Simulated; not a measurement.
# Alloy of GaAs and GaN (2 of 32 As sites exchanged), 64 atoms

How does this alloy cell relax, and what gap do PBEsol and HSE06 give?

Program: an electronic-structure code, PAW, plane waves. These are calculated values, not measurements.

### Step 1. The system as built

64 atoms (32 Ga, 30 As, 2 N); a = 11.181 Å, b = 11.181 Å, c = 11.181 Å, α = 90.00°, β = 90.00°, γ = 90.00°. All atoms were shaken off their sites by about 0.02 Å along each axis.

The runs, in order: (2) PBEsol cell relaxation at the single k point (¼, ¼, ¼), on 1 × NVIDIA GB300 Max-Q with 8 threads of Arm Neoverse-V2; (3) HSE06 single point at the single k point (¼, ¼, ¼), on 1 × NVIDIA GB300 Max-Q with 8 threads of Arm Neoverse-V2.

### Step 2. PBEsol relaxation of the cell and the positions

in.yaml reads:

```yaml
crystal:
  lattice:
    - [11.180575, 0.000000, 0.000000]
    - [0.000000, 11.180575, 0.000000]
    - [0.000000, 0.000000, 11.180575]
  atoms:
    - { symbol: Ga, position: [0.997480, 0.999255, 0.998579] }
    - { symbol: Ga, position: [0.000349, 0.996521, 0.499435] }
    - { symbol: Ga, position: [0.998215, 0.497455, 0.999516] }
    - { symbol: Ga, position: [0.997723, 0.501315, 0.501008] }
    - { symbol: Ga, position: [0.500440, 0.000252, 0.000450] }
    - { symbol: Ga, position: [0.498386, 0.000693, 0.499162] }
    - { symbol: Ga, position: [0.501279, 0.500024, 0.001505] }
    - { symbol: Ga, position: [0.502060, 0.499622, 0.499071] }
    - { symbol: Ga, position: [0.249197, 0.250754, 0.002410] }
    - { symbol: Ga, position: [0.252445, 0.249277, 0.498846] }
    - { symbol: Ga, position: [0.250558, 0.750301, 0.999544] }
    - { symbol: Ga, position: [0.248081, 0.750390, 0.502981] }
    - { symbol: Ga, position: [0.751487, 0.251062, 0.999589] }
    - { symbol: Ga, position: [0.751428, 0.249639, 0.501166] }
    - { symbol: Ga, position: [0.746899, 0.752602, 0.002096] }
    - { symbol: Ga, position: [0.748966, 0.747871, 0.501974] }
    - { symbol: Ga, position: [0.249022, 0.001843, 0.248753] }
    - { symbol: Ga, position: [0.249456, 0.999993, 0.748063] }
    - { symbol: Ga, position: [0.248956, 0.497193, 0.251327] }
    - { symbol: Ga, position: [0.248229, 0.501344, 0.750949] }
    - { symbol: Ga, position: [0.748920, 0.997884, 0.250866] }
    - { symbol: Ga, position: [0.751709, 0.002084, 0.750111] }
    - { symbol: Ga, position: [0.752142, 0.503340, 0.248679] }
    - { symbol: Ga, position: [0.747689, 0.496618, 0.747268] }
    - { symbol: Ga, position: [0.001395, 0.251447, 0.249240] }
    - { symbol: Ga, position: [0.999670, 0.251060, 0.750513] }
    - { symbol: Ga, position: [0.996226, 0.749417, 0.250439] }
    - { symbol: Ga, position: [0.000432, 0.751233, 0.749128] }
    - { symbol: Ga, position: [0.499105, 0.251176, 0.250029] }
    - { symbol: Ga, position: [0.499739, 0.251773, 0.749938] }
    - { symbol: Ga, position: [0.498688, 0.747260, 0.248389] }
    - { symbol: Ga, position: [0.504460, 0.749056, 0.750427] }
    - { symbol: As, position: [0.128776, 0.124006, 0.126563] }
    - { symbol: As, position: [0.123864, 0.125562, 0.621710] }
    - { symbol: As, position: [0.123348, 0.623307, 0.125550] }
    - { symbol: As, position: [0.126280, 0.627726, 0.625286] }
    - { symbol: As, position: [0.625239, 0.123927, 0.125344] }
    - { symbol: As, position: [0.625168, 0.123180, 0.623189] }
    - { symbol: As, position: [0.625235, 0.626256, 0.125944] }
    - { symbol: As, position: [0.624770, 0.626690, 0.623311] }
    - { symbol: As, position: [0.377698, 0.373894, 0.126143] }
    - { symbol: As, position: [0.373162, 0.372727, 0.625900] }
    - { symbol: As, position: [0.374532, 0.875307, 0.124690] }
    - { symbol: As, position: [0.378570, 0.876250, 0.623578] }
    - { symbol: As, position: [0.874361, 0.377020, 0.123960] }
    - { symbol: As, position: [0.874692, 0.377851, 0.629533] }
    - { symbol: As, position: [0.875798, 0.874600, 0.124239] }
    - { symbol: As, position: [0.874399, 0.876305, 0.624720] }
    - { symbol: As, position: [0.375846, 0.127451, 0.375420] }
    - { symbol: As, position: [0.373048, 0.124195, 0.871789] }
    - { symbol: As, position: [0.374036, 0.625186, 0.373417] }
    - { symbol: As, position: [0.374068, 0.627585, 0.874737] }
    - { symbol: As, position: [0.874603, 0.622905, 0.373226] }
    - { symbol: As, position: [0.876625, 0.623310, 0.874285] }
    - { symbol: As, position: [0.123876, 0.375928, 0.373151] }
    - { symbol: As, position: [0.124565, 0.378086, 0.874737] }
    - { symbol: As, position: [0.123451, 0.876204, 0.379940] }
    - { symbol: As, position: [0.124290, 0.875246, 0.875195] }
    - { symbol: As, position: [0.622145, 0.373781, 0.372324] }
    - { symbol: As, position: [0.625088, 0.374760, 0.876302] }
    - { symbol: As, position: [0.624269, 0.874109, 0.375081] }
    - { symbol: As, position: [0.626755, 0.881324, 0.875431] }
    - { symbol: N, position: [0.879330, 0.124923, 0.374487] }
    - { symbol: N, position: [0.874350, 0.123760, 0.874917] }
  symmetry: { detect: false }
kpoints:
  mp_grid: { grid: [1, 1, 1], shift: [0.25, 0.25, 0.25] }
hamiltonian:
  xc: pbesol
scf:
  occupations: { method: fermi_dirac, width: 0.01 }
relax:
  f_tol: 0.03
  max_steps: 80
  escape_saddle: false
  adjacent_minimum: "off"
  cell: { fix: [shape] }
output:
  forces: true
  eigenvalues: true
  populations: true
```

Run with:

```console
dft run in.yaml --threads 8 --pin off --max-ram 118750MiB --runs-dir r --events-out ev --progress --plain --backend cuda --devices 0,
```

Further steps of the session: HSE06 single point.

Before running it: what results should come out? Wanted: for each run, top filled to lowest empty.

**Answer**, as computed:

| level | time | top filled to lowest empty (eV) |
| --- | --- | --- |
| PBEsol, relaxation | 13 s (GPU) | 1.05 |
| HSE06 | 65 s (GPU) | 1.89 |

```
     quantity                                                                         value
   relaxation                                              7 recorded steps, 4.62 eV gained
largest shift                                                                  0.40 Å (Ga2)
 relaxed cell  a = 11.166 Å, b = 11.166 Å, c = 11.166 Å, α = 90.00°, β = 90.00°, γ = 90.00°
   mean bonds                                                     As–Ga 2.447, Ga–N 2.046 Å
```

**Reading.** Relaxation gains 4.62 eV, with shifts up to 0.40 Å (Ga2), while the volume changes by -0.4 %. The mean lengths of the listed bonds run from Ga–N 2.05 Å to As–Ga 2.45 Å. At the same k points, PBEsol gives a spacing 0.84 eV smaller than the 1.89 eV of HSE06. No spin–orbit coupling is included; with elements this heavy it would shift the edges. With one k point the spacing samples only the states that fold onto it, so it can exceed the gap over the zone.
